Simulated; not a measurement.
**GdSe (Fm-3m): the equilibrium volume**

Aim: the volume at which the pressure of GdSe (Fm-3m) vanishes. The cell was built by placing the elements on the sites of a structure type; the runs don't test whether it is the stable form.

Program: an electronic-structure code. Level of theory: DFT PBE, scalar-relativistic, plane waves, PAW. These are calculated values, not measurements.

### 1 The structure to begin with

Symmetry: Fm-3m, No. 225, cubic system. Conventional cell: a = 5.790 Å, b = 5.790 Å, c = 5.790 Å, α = 90.00°, β = 90.00°, γ = 90.00°. Gd (site symmetry m-3m) has 6 Se at 2.90 Å as nearest neighbours. Around Se (site symmetry m-3m) lie 6 Gd at 2.90 Å.

As a file:

```cif
data_structure
_symmetry_space_group_name_H-M 'P 1'
_symmetry_Int_Tables_number 1
_cell_length_a 4.0943
_cell_length_b 4.0943
_cell_length_c 4.0943
_cell_angle_alpha 60.000
_cell_angle_beta 60.000
_cell_angle_gamma 60.000
_cell_volume 48.53
loop_
_atom_site_label
_atom_site_type_symbol
_atom_site_fract_x
_atom_site_fract_y
_atom_site_fract_z
_atom_site_occupancy
Gd1 Gd 0.50000 0.50000 0.50000 1
Se1 Se 0.00000 0.00000 0.00000 1
```

Starting moments: Gd 7.00 μB.

### 2 At the starting volume (PBE, 6×6×6 mesh)

File input.yaml:

```yaml
crystal:
  lattice:
    - [0.0, 2.89508681, 2.89508681]
    - [2.89508681, 0.0, 2.89508681]
    - [2.89508681, 2.89508681, 0.0]
  atoms:
    - { symbol: Gd, position: [0.5, 0.5, 0.5], spin: 7.0 }
    - { symbol: Se, position: [0.0, 0.0, 0.0] }
basis:
  ecutwfc: 420
kpoints:
  mp_grid: { grid: [6, 6, 6] }
hamiltonian:
  xc: pbe
scf:
  occupations: { method: gaussian, width: 0.1 }
  lower_state_search: "off"
output:
  forces: true
  stress: true
  eigenvalues: true
  populations: true
  hubbard: { sites: [{ species: Gd, l: f }] }
magnetization:
  spin_polarized: true
```

Launch:

```sh
$ dft run input.yaml --threads 8 --pin off --max-ram 14336MiB --backend cpu --events-out ev --progress --plain --runs-dir out
```

Output, cut to the lines that bear on the results:

```text
Warning: RAYON_NUM_THREADS=8 ignored (pool sized by the plan → 8); use --threads N
Gd: projections on atomic orbitals take those of the free atom [Kr 4d10] 4f7 5s2 5p6 5d1 6s2, of charge +0.00 (hamiltonian.pseudopotentials.projection_atoms); the dataset's partial waves leave at most 2.5e-4 of an orbital's norm unspanned inside its sphere
[...]
Pseudopotentials: kind: paw
Pseudopotential: Gd, paw, valence charge 18, recommended cutoff 420 eV (normal), Gd.paw
Pseudopotential: Se, paw, valence charge 16, recommended cutoff 420 eV (normal), Se.paw
Functional definition: PBE
[...]
Crystal: 2 atoms, lattice volume = 48.531 Å³
Basis set: ecut = 420 eV, 941 PW (Γ), exchange–correlation on 60×60×60 points (8 copies of the dense FFT grid, shifted against one another)
Bands: 25, of which v1, the nominal top of the filled ones, is band 17 counted from 1 (16 counted from 0)
Symmetry: 48 space group operations
Space group: Fm-3m (ITA 225), of the structure as read, at distance tolerance 3.6e-5 Å
Magnetic group: BNS 225.116 (UNI 1618), of the structure as read, at distance tolerance 3.6e-5 Å
k-points: 16 of 216
[...]
Starting moments: Σ|m| = 7 μB on 1 of 2 sites
[...]
SCF iter   1: F=—  HF=-14806.507301 eV  |F-HF|=—  |Δ(HF+E_count)|=         —  Δρ=2.18e-1 (↑2.18e-1 ↓1.47e-1)  dr2=6.35e1  dr2_m=3.68e0  M=5.055 μB ∫|m|=5.059 μB  β_m=0.07  ethr=3.10e-3  ⟨swp⟩=5.3  Hψ=3112  notcnv=0
[...]
Magnetization: 6.8243 μB (20.4122 up, 13.5878 down)
Absolute magnetization: 6.8958 μB (∫|ρ↑−ρ↓|, with the PAW one-centre terms)
Spin contamination: 0.0633 ħ² per cell (⟨S²⟩ above its minimum at these occupations)
Per-site moments (μB) at R_I (Å): [(6.780554361692547, 1.194223309125), (-0.028466912426995755, 1.194223309125)]
Free energy (F): -14805.023662 eV
[...]
E sigma→0 (E₀):  -14805.017522 eV
Entropy (-TS):   -0.012281 eV (-6.141 meV/atom)
Fermi energy:    14.154463 eV
[...]
--- Forces (eV/Å), atoms counted from 1 ---
  atom   1  Gd     0.00000000     0.00000000     0.00000000
  atom   2  Se    -0.00000000     0.00000000    -0.00000000
[...]
--- Stress (GPa, compression-positive) ---
        2.475003       0.000000       0.000000
       -0.000000       2.475003      -0.000000
        0.000000       0.000000       2.475003
  P = ⅓ Tr σ = 2.4750 GPa (24.750 kbar)
--- Band table (eV; the first three rows and the last of 32) ---
[... band rows left out ...]
[...]
--- Löwdin populations: 2 sites ---
  site symbol       q [e]    m [muB]
     0     Gd     17.7556     6.8662
     1     Se     16.1801    -0.0288
  spilling = 0.001890 (of n_electrons = 34.000000)
--- Occupation matrices: 1 shell (Löwdin-built; ε = 2.00e-2, provisional) ---
  Gd0 f_4F: site group Oh (m-3m)
  Gd0 f_4F up     Tr n = 6.9920  λ = 0.998 0.998 0.998 0.999 0.999 0.999 1.000  [7× z3 0.14 (T1u 0.43) T1u(0.43)]
  Gd0 f_4F dn     Tr n = 0.2608  λ = 0.018 0.018 0.018 0.048 0.048 0.048 0.061  [3× z(x2-y2) 0.33 (T2u 1.00) T2u(1.00) | 4× z3 0.25 (T1u 0.75) T1u(0.75)]
  Tr n, λ and their labels are of the run-group-symmetrised matrices; stabiliser: 48 of 96 elements of G0×{1,Θ} (closed), max defect 4.0e-15 at τ = 4.2e-3
```

It took 1.1 s on 8 threads of Arm Neoverse V2, shared host; peak memory 0.39 GiB.

In short: volume 24.265 Å³/atom, pressure 2.48 GPa, metallic, moments in the atoms' spheres Gd 6.78 μB.

### 3 Full relaxation

File input.yaml:

```yaml
crystal:
  lattice:
    - [0.0, 2.89508681, 2.89508681]
    - [2.89508681, 0.0, 2.89508681]
    - [2.89508681, 2.89508681, 0.0]
  atoms:
    - { symbol: Gd, position: [0.5, 0.5, 0.5], spin: 7.46 }
    - { symbol: Se, position: [0.0, 0.0, 0.0] }
basis:
  ecutwfc: 420
kpoints:
  mp_grid: { grid: [10, 10, 10] }
hamiltonian:
  xc: pbe
scf:
  occupations: { method: gaussian, width: 0.05 }
  lower_state_search: "off"
output:
  forces: true
  stress: true
  eigenvalues: true
  populations: true
  hubbard: { sites: [{ species: Gd, l: f }] }
magnetization:
  spin_polarized: true
relax:
  adjacent_minimum: "off"
  f_tol: 0.005
  max_steps: 80
  cell: { stress_tol: 0.05 }
```

Launch:

```sh
$ dft run input.yaml --threads 8 --pin off --max-ram 14336MiB --backend cpu --events-out ev --progress --plain --runs-dir out
```

Output:

```text
Warning: RAYON_NUM_THREADS=8 ignored (pool sized by the plan → 8); use --threads N
Gd: projections on atomic orbitals take those of the free atom [Kr 4d10] 4f7 5s2 5p6 5d1 6s2, of charge +0.00 (hamiltonian.pseudopotentials.projection_atoms); the dataset's partial waves leave at most 2.5e-4 of an orbital's norm unspanned inside its sphere
Engine: dft, aarch64-unknown-linux-gnu
[... 4 set-up lines as earlier in the session ...]
  parameter kappa = 0.804
  parameter beta = 0.06672455060314922
  exchange = pbe_x(kappa = kappa, mu = beta*pi^2/3)
  correlation = pbe_c(beta = beta)
Crystal: 2 atoms, lattice volume = 48.531 Å³
Basis set: ecut = 420 eV, 941 PW (Γ), exchange–correlation on 60×60×60 points (8 copies of the dense FFT grid, shifted against one another)
Bands: 25, of which v1, the nominal top of the filled ones, is band 17 counted from 1 (16 counted from 0)
[... 2 set-up lines as earlier in the session ...]
Magnetic group: BNS 225.116 (UNI 1618), of the structure as read, at distance tolerance 3.6e-5 Å
k-points: 47 of 1000
Non-local potential: Gd, projectors of the file, l = 0: 3, l = 1: 2, l = 2: 2, l = 3: 3
Non-local potential: Se, projectors of the file, l = 0: 2, l = 1: 2, l = 2: 3, l = 3: 1
PAW form: soft (Blöchl's): semilocal exchange-correlation on the pseudo side does not see the compensation charge
PAW one-centre angular grid: Gd, 590 points (default); XC on 64 Gauss nodes
PAW one-centre angular grid: Se, 590 points (default); XC on 64 Gauss nodes
Initial density: superposition of atomic densities (chi_scale 0.1, normalization cell, long waves kept (reshape's long-wave potential 0.00 eV rms))
Starting moments: Σ|m| = 7.46 μB on 1 of 2 sites
Initial wavefunctions: pseudopotential atomic-orbital guess
Functional: x = pbe(κ = 0.804, μ = 0.2195149727645171), c = pbe(β = 0.06672455060314922)
SCF iter   1: F=—  HF=-14806.168515 eV  |F-HF|=—  |Δ(HF+E_count)|=         —  Δρ=2.06e-1 (↑2.06e-1 ↓1.35e-1)  dr2=5.10e1  dr2_m=4.20e0  M=5.431 μB ∫|m|=5.435 μB  β_m=0.08  ethr=3.10e-3  ⟨swp⟩=5.8  Hψ=9234  notcnv=0
Mixer restart at iter 1: flushing history
preconditioner: auto → Kerker (q_TF=auto, 2.571 Å⁻¹)  [metal: Δε(μ)=0.001 eV  Ē_g=11.394 eV  σ=0.050 eV  W_gap=0.01  n_scr=14 (ndim 8)  ℏωp=25.0 eV  f_vac=0.000  D(μ)=39.20/eV (n_scr^D=1458)]
spin=Collinear: Kerker preconditioning applied to the charge; magnetization (m = ρ↑ − ρ↓) channel mixes plain (no charge-response kernel on spin).
SCF iter   2: F=—  HF=-14803.961794 eV  |F-HF|=—  |Δ(HF+E_count)|=    2.21e0  Δρ=1.80e-1 (↑1.80e-1 ↓1.27e-1)  dr2=7.36e0  dr2_m=9.76e0  M=6.249 μB ∫|m|=6.462 μB  β_m=0.30  ethr=3.10e-3  ⟨swp⟩=3.4  Hψ=5075  notcnv=0  defer=151
SCF iter   3: F=—  HF=-14804.580297 eV  |F-HF|=—  |Δ(HF+E_count)|=   6.19e-1  Δρ=1.48e-1 (↑1.48e-1 ↓8.70e-2)  dr2=5.99e0  dr2_m=5.60e0  M=6.175 μB ∫|m|=6.359 μB  β_m=0.30  ethr=3.10e-3  ⟨swp⟩=2.2  Hψ=3763  notcnv=0  defer=118
SCF iter   4: F=—  HF=-14804.213153 eV  |F-HF|=—  |Δ(HF+E_count)|=   3.67e-1  Δρ=1.15e-1 (↑1.13e-1 ↓1.15e-1)  dr2=1.11e-1  dr2_m=5.80e0  M=6.731 μB ∫|m|=6.876 μB  β_m=1.00  ethr=3.10e-3  ⟨swp⟩=3.3  Hψ=4152  notcnv=0  defer=113
SCF iter   5: F=—  HF=-14803.628660 eV  |F-HF|=—  |Δ(HF+E_count)|=   5.84e-1  Δρ=3.03e-2 (↑5.70e-3 ↓3.03e-2)  dr2=2.55e-1  dr2_m=1.32e-1  M=6.774 μB ∫|m|=6.898 μB  β_m=1.00  ethr=3.27e-4  ⟨swp⟩=3.3  Hψ=5305  notcnv=0  defer=128
SCF iter   6: F=—  HF=-14804.177635 eV  |F-HF|=—  |Δ(HF+E_count)|=   5.49e-1  Δρ=2.28e-2 (↑1.01e-2 ↓2.28e-2)  dr2=4.64e-1  dr2_m=1.97e-2  M=6.895 μB ∫|m|=6.991 μB  β_m=0.30  ethr=3.27e-4  ⟨swp⟩=2.6  Hψ=4337  notcnv=0  defer=136
Mixer restart at iter 6: flushing history
spin-set hold released at iteration 6 (site moments contracting): the magnetisation degrees of freedom join the quasi-Newton model from the next iteration; the mixer history was flushed
SCF iter   7: F=—  HF=-14804.585121 eV  |F-HF|=—  |Δ(HF+E_count)|=   4.07e-1  Δρ=2.96e-3 (↑2.96e-3 ↓2.07e-3)  dr2=2.17e-3  dr2_m=2.26e-3  M=6.728 μB ∫|m|=6.833 μB  β_m=0.50  ethr=3.27e-4  ⟨swp⟩=3.1  Hψ=4318  notcnv=0  defer=139
SCF iter   8: F=—  HF=-14805.178119 eV  |F-HF|=—  |Δ(HF+E_count)|=   5.93e-1  Δρ=2.93e-2 (↑1.19e-2 ↓2.93e-2)  dr2=7.01e-1  dr2_m=4.22e-2  M=6.990 μB ∫|m|=7.062 μB  β_m=0.42  ethr=6.39e-6  ⟨swp⟩=5.0  Hψ=7925  notcnv=0  defer=125
SCF iter   9: F=—  HF=-14805.019588 eV  |F-HF|=—  |Δ(HF+E_count)|=   1.59e-1  Δρ=8.33e-3 (↑1.52e-3 ↓8.33e-3)  dr2=4.56e-2  dr2_m=5.61e-3  M=6.820 μB ∫|m|=6.922 μB  β_m=0.42  ethr=6.39e-6  ⟨swp⟩=4.1  Hψ=6614  notcnv=0  defer=127
SCF iter  10: F=—  HF=-14805.014105 eV  |F-HF|=—  |Δ(HF+E_count)|=   5.48e-3  Δρ=3.47e-3 (↑6.33e-4 ↓3.47e-3)  dr2=9.46e-3  dr2_m=9.36e-4  M=6.779 μB ∫|m|=6.889 μB  β_m=0.67  ethr=6.39e-6  ⟨swp⟩=2.1  Hψ=4221  notcnv=0  defer=129
SCF iter  11: F=—  HF=-14805.012754 eV  |F-HF|=—  |Δ(HF+E_count)|=   1.35e-3  Δρ=4.50e-4 (↑2.61e-4 ↓4.50e-4)  dr2=4.11e-4  dr2_m=9.82e-6  M=6.748 μB ∫|m|=6.863 μB  β_m=0.82  ethr=6.39e-6  ⟨swp⟩=2.0  Hψ=3706  notcnv=0  defer=129
SCF iter  12: F=—  HF=-14805.012923 eV  |F-HF|=—  |Δ(HF+E_count)|=   1.69e-4  Δρ=1.05e-3 (↑1.60e-4 ↓1.05e-3)  dr2=4.62e-4  dr2_m=1.10e-4  M=6.738 μB ∫|m|=6.852 μB  β_m=0.91  ethr=1.21e-6  ⟨swp⟩=2.0  Hψ=3608  notcnv=0  defer=129
SCF iter  13: F=—  HF=-14805.012887 eV  |F-HF|=—  |Δ(HF+E_count)|=   3.60e-5  Δρ=5.81e-4 (↑1.19e-4 ↓5.81e-4)  dr2=1.43e-4  dr2_m=3.70e-5  M=6.739 μB ∫|m|=6.854 μB  β_m=0.88  ethr=1.21e-6  ⟨swp⟩=1.0  Hψ=2221  notcnv=0  defer=129
SCF iter  14: F=—  HF=-14805.012871 eV  |F-HF|=—  |Δ(HF+E_count)|=   1.55e-5  Δρ=2.09e-4 (↑5.92e-5 ↓2.09e-4)  dr2=1.71e-5  dr2_m=5.48e-6  M=6.740 μB ∫|m|=6.855 μB  β_m=0.86  ethr=4.21e-7  ⟨swp⟩=1.6  Hψ=3115  notcnv=0  defer=129
SCF iter  15: F=—  HF=-14805.012870 eV  |F-HF|=—  |Δ(HF+E_count)|=   1.15e-6  Δρ=3.65e-5 (↑1.68e-5 ↓3.65e-5)  dr2=5.14e-7  dr2_m=2.14e-7  M=6.740 μB ∫|m|=6.856 μB  β_m=0.93  ethr=5.04e-8  ⟨swp⟩=2.4  Hψ=3325  notcnv=0  defer=129
iter 16 did not close the SCF: its close was put off until two iterations running show no level that it waits for move by more than its bar (scf_convergence_deferred on its scf_iter line)
SCF iter  16: F=-14805.012870 eV  HF=-14805.012870 eV  |F-HF|=1.09e-8  |Δ(HF+E_count)|=   2.62e-7  Δρ=3.30e-6 (↑3.01e-6 ↓3.30e-6)  dr2=5.80e-9  dr2_m=3.09e-9  M=6.740 μB ∫|m|=6.856 μB  β_m=0.96  ethr=2.94e-10  ⟨swp⟩=8.0  Hψ=12002  notcnv=0
iter 17 did not close the SCF: its close was put off until two iterations running show no level that it waits for move by more than its bar (scf_convergence_deferred on its scf_iter line)
SCF iter  17: F=-14805.012870 eV  HF=-14805.012870 eV  |F-HF|=2.37e-8  |Δ(HF+E_count)|=   1.81e-8  Δρ=4.55e-6 (↑1.64e-6 ↓4.55e-6)  dr2=1.73e-8  dr2_m=1.00e-9  M=6.740 μB ∫|m|=6.856 μB  β_m=0.96  ethr=1.70e-11  ⟨swp⟩=2.0  Hψ=7308  notcnv=0
SCF iter  18: F=-14805.012870 eV  HF=-14805.012870 eV  |F-HF|=3.64e-11  |Δ(HF+E_count)|=   3.31e-9  Δρ=4.50e-7 (↑2.99e-7 ↓4.50e-7)  dr2=1.94e-10  dr2_m=1.63e-11  M=6.740 μB ∫|m|=6.856 μB  ethr=1.70e-11  ⟨swp⟩=2.0  Hψ=6973  notcnv=0
the search or the solves at the SCF's close seem to have found levels that the self-consistency loop had missed (the run counts 1). By its estimate they hold under 1e-12 electrons; where the run keeps them, the occupations were computed again with them
SCF 1 converged in 18 iterations: F = -14805.012870 eV  dr2 = 1.94e-10
relax step   1: F+E_penalty+E_count = -14805.01287046 eV  Δ(F+E_penalty+E_count) = +0.000e0 eV  max|allowed force component| = 2.633e-29 eV/Å  Δτ_max = 0.0000 Å  P = +2.472 GPa  Ω = 48.531 Å³  (18 SCF iters, dr2 threshold 1.00e-7 eV, accepted)
[... 17 lines left out ...]
relax step   2: F+E_penalty+E_count = -14805.01402243 eV  Δ(F+E_penalty+E_count) = -1.152e-3 eV  max|allowed force component| = 2.570e-29 eV/Å  Δτ_max = 0.0000 Å  P = -2.041 GPa  Ω = 51.815 Å³  energy of the carried Pulay correction = -4.551e-4 eV  (8 SCF iters, dr2 threshold 2.00e-7 eV, accepted)
[... 12 lines left out ...]
relax step   3: F+E_penalty+E_count = -14805.02491997 eV  Δ(F+E_penalty+E_count) = -1.090e-2 eV  max|allowed force component| = 1.302e-29 eV/Å  Δτ_max = 0.0000 Å  P = -0.130 GPa  Ω = 50.276 Å³  energy of the carried Pulay correction = -2.456e-4 eV  (7 SCF iters, dr2 threshold 2.00e-7 eV, accepted)
[... 10 lines left out ...]
relax step   4: F+E_penalty+E_count = -14805.02497176 eV  Δ(F+E_penalty+E_count) = -5.179e-5 eV  max|allowed force component| = 1.297e-29 eV/Å  Δτ_max = 0.0000 Å  P = -0.004 GPa  Ω = 50.182 Å³  energy of the carried Pulay correction = -2.327e-4 eV  (5 SCF iters, dr2 threshold 4.26e-8 eV, accepted)
[... 12 lines left out ...]
relax step   5: F+E_penalty+E_count = -14805.02521051 eV  Δ(F+E_penalty+E_count) = -2.388e-4 eV  max|allowed force component| = 1.288e-29 eV/Å  Δτ_max = 0.0000 Å  P = -0.003 GPa  Ω = 50.182 Å³  stress off target by 2.56e-3 GPa  SCF on the basis re-selected at this cell (its energy is not comparable with the rows above)  (7 SCF iters)
basis re-selected at this cell: Δ(F+E_penalty+E_count) = -2.388e-4 eV, ΔP = +0.001 GPa vs the last step (what re-selecting the basis moved, of the pressure what is left beyond the Pulay correction that the steps carried, after the strain that the cell walked since its last selection, with what the two solves' SCF thresholds leave and, on support functions, any second-order correction that the steps lacked; it is no measure of the basis error at this ecutwfc). This SCF's stress stands 2.56e-3 GPa from its target on what of the cell is left free (relax.cell.stress_tol is 5.00e-2 GPa) and its largest allowed force component is 1.29e-29 eV/Å (relax.f_tol is 5.00e-3 eV/Å): within both
SCF converged after 7 iterations
Magnetization: 6.7391 μB (20.3695 up, 13.6305 down)
Absolute magnetization: 6.8497 μB (∫|ρ↑−ρ↓|, with the PAW one-centre terms)
Spin contamination: 0.0941 ħ² per cell (⟨S²⟩ above its minimum at these occupations)
Per-site moments (μB) at R_I (Å): [(6.743520888791043, 1.2076226377336905), (-0.034018162672285135, 1.2076226377336905)]
Free energy (F): -14805.025211 eV
Harris-Foulkes:  -14805.025211 eV  (|F-HF|=1.82e-12)
Internal energy: -14805.021814 eV  (E = F + TS)
E sigma→0 (E₀):  -14805.023512 eV
Entropy (-TS):   -0.003397 eV (-1.698 meV/atom)
Fermi energy:    13.671940 eV
--- Per-component energies (eV) ---
  E_band       = -331.304780
  E_kinetic    = 519.878633
  E_local      = -4253.426395  (includes V_loc(G=0)·N_el)
  E_nonlocal   = -298.393280
  E_hartree    = 1970.804197
  E_xc         = -337.289991
  E_vxc        = -351.113655  (∫ρ·V_xc dr)
  E_paw        = -8364.822301  (= ΣΔE_a)
  E_vpaw       = 110.141851  (= ΣTr[D̂ρ^β])
  E_aug_tail   = -0.000601  (compensation charges beyond the density's cutoff)
  E_ewald      = -4041.772076
  E_smearing   = -0.003397  (= −TS)
  E_closure    = -0.000000  (closes the sum)
  Σ components = -14805.025211   (vs F -14805.025211, Δ=0.00e0)
--- Forces (eV/Å), atoms counted from 1 ---
  atom   1  Gd     0.00000000    -0.00000000     0.00000000
  atom   2  Se    -0.00000000     0.00000000     0.00000000
  max |Σ_I F_I| component: 2.47e-29 eV/Å
--- Stress (GPa, compression-positive) ---
       -0.002557       0.000000      -0.000000
       -0.000000      -0.002557       0.000000
       -0.000000      -0.000000      -0.002557
  P = ⅓ Tr σ = -0.0026 GPa (-0.026 kbar)
--- Band table (eV; the first three rows and the last of 94) ---
  k-point 0 ↑: bands = ["-35.1097", "-35.1097", "-35.0996", "-35.0996", "-35.0996", "-31.8276", "-9.2929", "-9.2929", "-9.2929", "-1.1131", "8.7938", "8.7938", "8.7938", "9.0676", "9.0962", "9.0962", "9.0962", "11.2347", "11.2347", "11.2347", "13.6235", "13.6235", "13.6235", "14.2526", "14.4081"]
  k-point 1 ↑: bands = ["-35.1097", "-35.1097", "-35.0996", "-35.0996", "-35.0996", "-31.8265", "-9.3229", "-9.2947", "-9.2947", "-1.0251", "8.7450", "8.7976", "8.7976", "9.0707", "9.0898", "9.0898", "9.0964", "10.6265", "10.9008", "10.9008", "13.7451", "13.8150", "13.8150", "14.8956", "14.8956"]
  k-point 2 ↑: bands = ["-35.1098", "-35.1098", "-35.0995", "-35.0995", "-35.0995", "-31.8236", "-9.3995", "-9.2994", "-9.2994", "-0.7889", "8.5232", "8.8112", "8.8112", "9.0742", "9.0742", "9.0789", "9.0971", "9.7171", "10.2782", "10.2782", "13.9440", "14.2918", "14.2918", "16.0411", "16.0411"]
[... 1 line left out ...]
--- Relaxed structure (4 steps of the walk, 4 accepted, 1 SCFs on fresh bases) ---
  F+E_penalty+E_count = -14805.02521051 eV   max|allowed force component| = 1.288e-29 eV/Å   (the final SCF, on the basis selected at the relaxed cell)
  cell:  # Å, volume = 50.1825 Å³
    - [2.0699948838515594e-34, 2.9275700308695525, 2.9275700308695525]
    - [2.9275700308695525, 4.617680909323903e-34, 2.9275700308695525]
    - [2.9275700308695525, 2.9275700308695525, -9.681206862501621e-34]
  atoms:
    - { symbol: Gd, position: [0.5, 0.5, 0.5] }
    - { symbol: Se, position: [-1.385918390029222e-36, 5.8901531577327546e-36, 5.8901531577239305e-36] }
--- Löwdin populations: 2 sites ---
  site symbol       q [e]    m [muB]
     0     Gd     17.7152     6.7896
     1     Se     16.2186    -0.0330
  spilling = 0.001948 (of n_electrons = 34.000000)
--- Occupation matrices: 1 shell (Löwdin-built; ε = 2.00e-2, provisional) ---
  Gd0 f_4F: site group Oh (m-3m)
  Gd0 f_4F up     Tr n = 6.9924  λ = 0.998 0.998 0.998 0.999 0.999 0.999 1.000  [7× z3 0.14 (T1u 0.43) T1u(0.43)]
  Gd0 f_4F dn     Tr n = 0.2823  λ = 0.021 0.021 0.021 0.050 0.050 0.050 0.068  [3× z(x2-y2) 0.33 (T2u 1.00) T2u(1.00) | 4× z3 0.25 (T1u 0.75) T1u(0.75)]
  Tr n, λ and their labels are of the run-group-symmetrised matrices; stabiliser: 48 of 96 elements of G0×{1,Θ} (closed), max defect 5.8e-15 at τ = 4.2e-3
```

Run time: 5.2 s. Hardware: 8 threads of Arm Neoverse V2, shared host; peak memory 0.49 GiB.

The steps of the relaxation:

| step | energy from step 1 (meV/atom) | largest force component (eV/Å) | pressure (GPa) | volume (Å³/atom) |
| --- | --- | --- | --- | --- |
| 1 | 0.0 | 0.000 | 2.47 | 24.265 |
| 2 | -0.6 | 0.000 | -2.04 | 25.907 |
| 3 | -6.0 | 0.000 | -0.13 | 25.138 |
| 4 | -6.1 | 0.000 | 0.00 | 25.091 |
| 5 | -6.2 | 0.000 | 0.00 | 25.091 |

Step 1 is the start. Step 5 repeats the geometry before it on a plane-wave basis chosen anew for the final cell, which shifts the energy by -0.1 meV/atom.

Read off: volume 25.091 Å³/atom, pressure 0.00 GPa, no gap, moments in the atoms' spheres Gd 6.74 μB.

### 4 The cell, before and after

The cell before and after:

| cell as typed | before | after | change |
| --- | --- | --- | --- |
| a (Å) | 4.094 | 4.140 | +1.1 % |
| b (Å) | 4.094 | 4.140 | +1.1 % |
| c (Å) | 4.094 | 4.140 | +1.1 % |
| volume (Å³/atom) | 24.265 | 25.091 | +3.4 % |
| shortest distance (Å) | 2.895 | 2.928 | +1.1 % |
| space group | Fm-3m | Fm-3m | same |

### 5 Summary of results

```
               quantity                                                                      value
                 volume                                                             25.091 Å³/atom
               pressure                                                                   0.00 GPa
      conventional cell  a = 5.855 Å, b = 5.855 Å, c = 5.855 Å, α = 90.00°, β = 90.00°, γ = 90.00°
        gap on the mesh                                                               none (metal)
spin moments in spheres                                                                 Gd 6.74 μB
```

In words: From the first run shown, the volume went from 24.27 to 25.09 Å³/atom (+3.4 %) in 2 runs, where the pressure is zero within 0.01 GPa. No U or exact exchange acts on the open f shell of Gd, so the metal holds for this level alone. Spin–orbit coupling is left out, though the cell holds Gd; it splits the 4f levels.
